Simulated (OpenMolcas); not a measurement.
# Ni⁴⁺ among point charges: CASSCF and CASPT2 levels and susceptibility, part 2 of 2

How does a field of 8 point charges split the states of Ni⁴⁺, and what χT follows?

OpenMolcas 26.06; ANO-RCC-VDZP, DKH2, active space 6 electrons in 5 orbitals (3d), orbitals: per spin and parity. Surroundings: 8 point charges of -1.04 e arranged as a cube (Oh), 1.93 Å from the ion.

## Step 7: CASPT2: IPEA 0.25, imaginary shift 0.1 (closed shells correlated: 3s 3p)

Contents of a.inp:

```
>>> COPY JOB001 $Project.JobIph
&CASPT2
Multistate=5 1 2 3 4 5
NoMult
Frozen=2 3
IPEA=0.25
Imaginary=0.1
MaxIter=60
WThr=0.0 0.3 0.05
PrWF=0.5
NoMix
>>> COPY JOB002 $Project.JobIph
&CASPT2
Multistate=45 1 2 3 4 5 6 7 8 9 10 11 12 13 14 15 16 17 18 19 20 21 22
23 24 25 26 27 28 29 30 31 32 33 34 35 36 37 38 39 40 41 42 43 44 45
NoMult
Frozen=2 3
IPEA=0.25
Imaginary=0.1
MaxIter=60
WThr=0.0 0.3 0.05
PrWF=0.5
NoMix
>>> COPY JOB003 $Project.JobIph
&CASPT2
Multistate=50 1 2 3 4 5 6 7 8 9 10 11 12 13 14 15 16 17 18 19 20 21 22
23 24 25 26 27 28 29 30 31 32 33 34 35 36 37 38 39 40 41 42 43 44 45 46
47 48 49 50
NoMult
Frozen=2 3
IPEA=0.25
Imaginary=0.1
MaxIter=60
WThr=0.0 0.3 0.05
PrWF=0.5
NoMix
```

On the command line:

```console
OMP_NUM_THREADS=1 MOLCAS_MEM=1689 MOLCAS_PROJECT=a pymolcas a.inp > a.log
```

Log:

```text
Orbital specifications:
      -----------------------

      Symmetry species                           1   2
                                                ag  au
      Frozen orbitals                            2   3
      Inactive orbitals                          1   3
      Active orbitals                            5   0
      Secondary orbitals                         7  13
      Deleted orbitals                           0   0
      Number of basis functions                 15  19
Type of calculation                        SS-CASPT2
      Fock operator                              state-specific
      IPEA shift                                 0.25
      Real shift                                 0.00
      Imaginary shift                            0.10
      The input orbitals will be transformed to quasi-canonical
Reference energy:       -1524.1306077361
      E2 (Non-variational):      -0.2949674068
      Shift correction:          -0.0000517532
      E2 (Variational):          -0.2950191600
      Total energy:           -1524.4256268961
      Residual norm:              0.0000004361
      Reference weight:           0.96503
      Contributions to the CASPT2 correlation energy
      Active & Virtual Only:         -0.0846360905
      One Inactive Excited:          -0.1469889608
      Two Inactive Excited:          -0.0633423555
Reference energy:       -1524.1306077361
      E2 (Non-variational):      -0.2949669995
      Shift correction:          -0.0000517013
      E2 (Variational):          -0.2950187008
      Total energy:           -1524.4256264370
      Residual norm:              0.0000004297
      Reference weight:           0.96503
      Contributions to the CASPT2 correlation energy
      Active & Virtual Only:         -0.0846342513
      One Inactive Excited:          -0.1469902173
      Two Inactive Excited:          -0.0633425310
::    CASPT2 Root  1     Total energy:  -1524.42562690
::    CASPT2 Root  2     Total energy:  -1524.42562644
::    CASPT2 Root  3     Total energy:  -1524.41891111
::    CASPT2 Root  4     Total energy:  -1524.41890994
::    CASPT2 Root  5     Total energy:  -1524.41891111
Orbital specifications:
      -----------------------

      Symmetry species                           1   2
                                                ag  au
      Frozen orbitals                            2   3
      Inactive orbitals                          1   3
      Active orbitals                            5   0
      Secondary orbitals                         7  13
      Deleted orbitals                           0   0
      Number of basis functions                 15  19
Type of calculation                        SS-CASPT2
      Fock operator                              state-specific
      IPEA shift                                 0.25
      Real shift                                 0.00
      Imaginary shift                            0.10
      The input orbitals will be transformed to quasi-canonical
Reference energy:       -1523.9984310544
      E2 (Non-variational):      -0.2979395908
      Shift correction:          -0.0000509210
      E2 (Variational):          -0.2979905119
      Total energy:           -1524.2964215663
      Residual norm:              0.0000001609
      Reference weight:           0.96487
      Contributions to the CASPT2 correlation energy
      Active & Virtual Only:         -0.0833003555
      One Inactive Excited:          -0.1572516055
      Two Inactive Excited:          -0.0573876298
Reference energy:       -1523.9984310544
      E2 (Non-variational):      -0.2979436981
      Shift correction:          -0.0000509756
      E2 (Variational):          -0.2979946736
      Total energy:           -1524.2964257281
      Residual norm:              0.0000001608
      Reference weight:           0.96487
      Contributions to the CASPT2 correlation energy
      Active & Virtual Only:         -0.0832989760
      One Inactive Excited:          -0.1572519635
      Two Inactive Excited:          -0.0573927585
::    CASPT2 Root  1     Total energy:  -1524.29642157
::    CASPT2 Root  2     Total energy:  -1524.29642573
::    CASPT2 Root  3     Total energy:  -1524.29640228
::    CASPT2 Root  4     Total energy:  -1524.29569949
::    CASPT2 Root  5     Total energy:  -1524.29592528
::    CASPT2 Root  6     Total energy:  -1524.29250098
::    CASPT2 Root  7     Total energy:  -1524.29250899
::    CASPT2 Root  8     Total energy:  -1524.29243612
::    CASPT2 Root  9     Total energy:  -1524.29185021
::    CASPT2 Root 10     Total energy:  -1524.29184773
::    CASPT2 Root 11     Total energy:  -1524.29182244
::    CASPT2 Root 12     Total energy:  -1524.29766577
::    CASPT2 Root 13     Total energy:  -1524.29767536
::    CASPT2 Root 14     Total energy:  -1524.29776162
::    CASPT2 Root 15     Total energy:  -1524.28759646
::    CASPT2 Root 16     Total energy:  -1524.28549214
::    CASPT2 Root 17     Total energy:  -1524.28550178
::    CASPT2 Root 18     Total energy:  -1524.28547105
::    CASPT2 Root 19     Total energy:  -1524.28058075
::    CASPT2 Root 20     Total energy:  -1524.28049529
::    CASPT2 Root 21     Total energy:  -1524.28025309
::    CASPT2 Root 22     Total energy:  -1524.26754777
::    CASPT2 Root 23     Total energy:  -1524.26522566
::    CASPT2 Root 24     Total energy:  -1524.26521135
::    CASPT2 Root 25     Total energy:  -1524.26515321
::    CASPT2 Root 26     Total energy:  -1524.26444851
::    CASPT2 Root 27     Total energy:  -1524.26433787
::    CASPT2 Root 28     Total energy:  -1524.26033385
::    CASPT2 Root 29     Total energy:  -1524.26035249
::    CASPT2 Root 30     Total energy:  -1524.26032002
Orbital specifications:
      -----------------------

      Symmetry species                           1   2
                                                ag  au
      Frozen orbitals                            2   3
      Inactive orbitals                          1   3
      Active orbitals                            5   0
      Secondary orbitals                         7  13
      Deleted orbitals                           0   0
      Number of basis functions                 15  19
Type of calculation                        SS-CASPT2
      Fock operator                              state-specific
      IPEA shift                                 0.25
      Real shift                                 0.00
      Imaginary shift                            0.10
      The input orbitals will be transformed to quasi-canonical
Reference energy:       -1523.9329545440
      E2 (Non-variational):      -0.2983091047
      Shift correction:          -0.0000512281
      E2 (Variational):          -0.2983603328
      Total energy:           -1524.2313148768
      Residual norm:              0.0000001105
      Reference weight:           0.96483
      Contributions to the CASPT2 correlation energy
      Active & Virtual Only:         -0.0826265074
      One Inactive Excited:          -0.1615987469
      Two Inactive Excited:          -0.0540838504
Reference energy:       -1523.9329545440
      E2 (Non-variational):      -0.2984479257
      Shift correction:          -0.0000512251
      E2 (Variational):          -0.2984991509
      Total energy:           -1524.2314536949
      Residual norm:              0.0000001089
      Reference weight:           0.96481
      Contributions to the CASPT2 correlation energy
      Active & Virtual Only:         -0.0826427793
      One Inactive Excited:          -0.1616852633
      Two Inactive Excited:          -0.0541198831
::    CASPT2 Root  1     Total energy:  -1524.23131488
::    CASPT2 Root  2     Total energy:  -1524.23145369
::    CASPT2 Root  3     Total energy:  -1524.23095790
::    CASPT2 Root  4     Total energy:  -1524.23069822
::    CASPT2 Root  5     Total energy:  -1524.23084171
::    CASPT2 Root  6     Total energy:  -1524.23088104
::    CASPT2 Root  7     Total energy:  -1524.22738496
::    CASPT2 Root  8     Total energy:  -1524.22736244
::    CASPT2 Root  9     Total energy:  -1524.22735245
::    CASPT2 Root 10     Total energy:  -1524.22739790
::    CASPT2 Root 11     Total energy:  -1524.22742826
::    CASPT2 Root 12     Total energy:  -1524.22743382
::    CASPT2 Root 13     Total energy:  -1524.22836101
::    CASPT2 Root 14     Total energy:  -1524.22910921
::    CASPT2 Root 15     Total energy:  -1524.22919091
::    CASPT2 Root 16     Total energy:  -1524.22919799
::    CASPT2 Root 17     Total energy:  -1524.22205104
::    CASPT2 Root 18     Total energy:  -1524.22193157
::    CASPT2 Root 19     Total energy:  -1524.21805596
::    CASPT2 Root 20     Total energy:  -1524.21777737
::    CASPT2 Root 21     Total energy:  -1524.21785494
::    CASPT2 Root 22     Total energy:  -1524.21356065
::    CASPT2 Root 23     Total energy:  -1524.19959788
::    CASPT2 Root 24     Total energy:  -1524.19813011
::    CASPT2 Root 25     Total energy:  -1524.19812796
::    CASPT2 Root 26     Total energy:  -1524.19160177
::    CASPT2 Root 27     Total energy:  -1524.19158551
::    CASPT2 Root 28     Total energy:  -1524.19158685
::    CASPT2 Root 29     Total energy:  -1524.14820051
::    CASPT2 Root 30     Total energy:  -1524.14822074
```

Time for this run: 5.6 s (1 thread of Intel Xeon Platinum 8488C (Sapphire Rapids), shared host).

SS-CASPT2: lowest energy less the reference's lowest, -0.2950 hartree; reference weights 0.956 to 0.965.

Spin-free states, with their symmetry labels:

| state | degeneracy | E (cm-1) | free-ion L (%) |
| --- | --- | --- | --- |
| 5E | 2 | 0 | D (100) |
| 5T2 | 3 | 1474 | D (100) |
| 3T1 | 3 | 28076 | P (79) |
| 3T1 | 3 | 28358 | H (97) |
| 3E | 2 | 28491 | H (100) |
| 3T2 | 3 | 29222 | H (98) |
| 3T1 | 3 | 29363 | H (96) |
| 3A2 | 1 | 30294 | F (100) |
| 3T2 | 3 | 30757 | F (97) |
| 3T1 | 3 | 31864 | F (81) |
| 3A1 | 1 | 34694 | G (100) |
| 3T1 | 3 | 35210 | G (98) |
| 3E | 2 | 35387 | G (99) |
| 3T2 | 3 | 36277 | G (99) |
| 1E | 2 | 42631 | I (98) |
| 1A2 | 1 | 42742 | I (100) |
| 1T2 | 3 | 42752 | I (97) |
| 1T2 | 3 | 43118 | G (90) |
| 1A1 | 1 | 43295 | I (85) |
| 1T1 | 3 | 43501 | I (90) |
| 1T2 | 3 | 43513 | I (93) |
| 3E | 2 | 43742 | D (100) |
| 3T2 | 3 | 44320 | D (100) |
| 1E | 2 | 44693 | G (98) |

With spin-orbit coupling:

| E (cm-1) | Degeneracy | Label | 2S+1 |
| --- | --- | --- | --- |
| 0 | 1 | A1 | 5 |
| 65 | 3 | T1 | 5 |
| 130 | 2 | E | 5 |
| 280 | 3 | T2 | 5 |
| 530 | 1 | A2 | 5 |
| 1480 | 3 | T2 | 5 |
| 1890 | 3 | T1 | 5 |
| 2100 | 2 | E | 5 |
| 2470 | 3 | T2 | 5 |
| 2670 | 3 | T1 | 5 |
| 2820 | 1 | A1 | 5 |
| 27470 | 2 | E | 3 |
| 27500 | 3 | T2 | 3 |
| 28440 | 1 | A1 | 3 |
| 28520 | 3 | T1 | 3 |
| 28620 | 3 | T2 | 3 |
| 28930 | 2 | E | 3 |
| 28960 | 3 | T1 | 3 |
| 29050 | 3 | T2 | 3 |
| 29290 | 1 | A2 | 3 |
| 29340 | 3 | T1 | 3 |
| 29360 | 3 | T2 | 3 |
| 29380 | 2 | E | 3 |
| 29680 | 3 | T2 | 3 |

Powder χT (cm³ K/mol): 0.22 at 2 K, 0.55 at 5 K, 1.11 at 10 K, 2.17 at 20 K, 3.86 at 50 K, 4.49 at 100 K, 4.66 at 150 K, 4.73 at 200 K, 4.76 at 250 K, 4.78 at 300 K.

## Step 8: The methods side by side

A. CASSCF
B. SS-CASPT2, IPEA 0.25, imaginary shift 0.1 (closed shells correlated: 3s 3p)

| method | ground state | first state of that spin (cm-1) | first gap with spin-orbit (cm-1) | χT at 300 K |
| --- | --- | --- | --- | --- |
| A | 5E | 5T2 1297 | 62.8 | 4.91 |
| B | 5E | 5T2 1474 | 65.0 | 4.78 |

## Step 9: Results

The summary covers parts 1 to 2.

```
                                            quantity                                                                        value
                                              method  SS-CASPT2, IPEA 0.25, imaginary shift 0.1 (closed shells correlated: 3s 3p)
                              spin-free ground state                                               5E, 2-fold in its orbital part
first state of the same spin within the active space                                                             5T2 at 1470 cm⁻¹
                                        lowest level                                                                    1-fold A1
                                          next level                                                                    65.0 cm⁻¹
                                         χT at 300 K                                                               4.78 cm³ K/mol
                           effective moment at 300 K                                                                      6.18 μB
```

Cost by method:

| method | time of its own steps | time with the reference |
| --- | --- | --- |
| A. CASSCF | 26 s | 26 s |
| B. SS-CASPT2, IPEA 0.25, imaginary shift 0.1, +3s 3p | 5.6 s | 32 s |

Times are of one thread on a shared host.

What this shows: The spin-free ground state (5E) comes to 100 % from free-ion D terms and keeps the highest spin of the shell. χT at 300 K is 4.78, against 3.01 cm³ K/mol for the spin alone, so orbital moment adds to it. An active space of the d shell alone favours high spin; real ions in strong fields can be low spin. CASPT2 does not keep the components of a term degenerate, and the means are used. An orbital doublet at a regular site is open to a Jahn-Teller distortion, which this geometry leaves out. The field of point charges can differ much from that of real complexes. With metal d orbitals alone active, the gaps between spin states are rough; where two lie within a few thousand cm-1, their order is open. Point charges carry no covalency, so the field is a model and not that of real ligands.
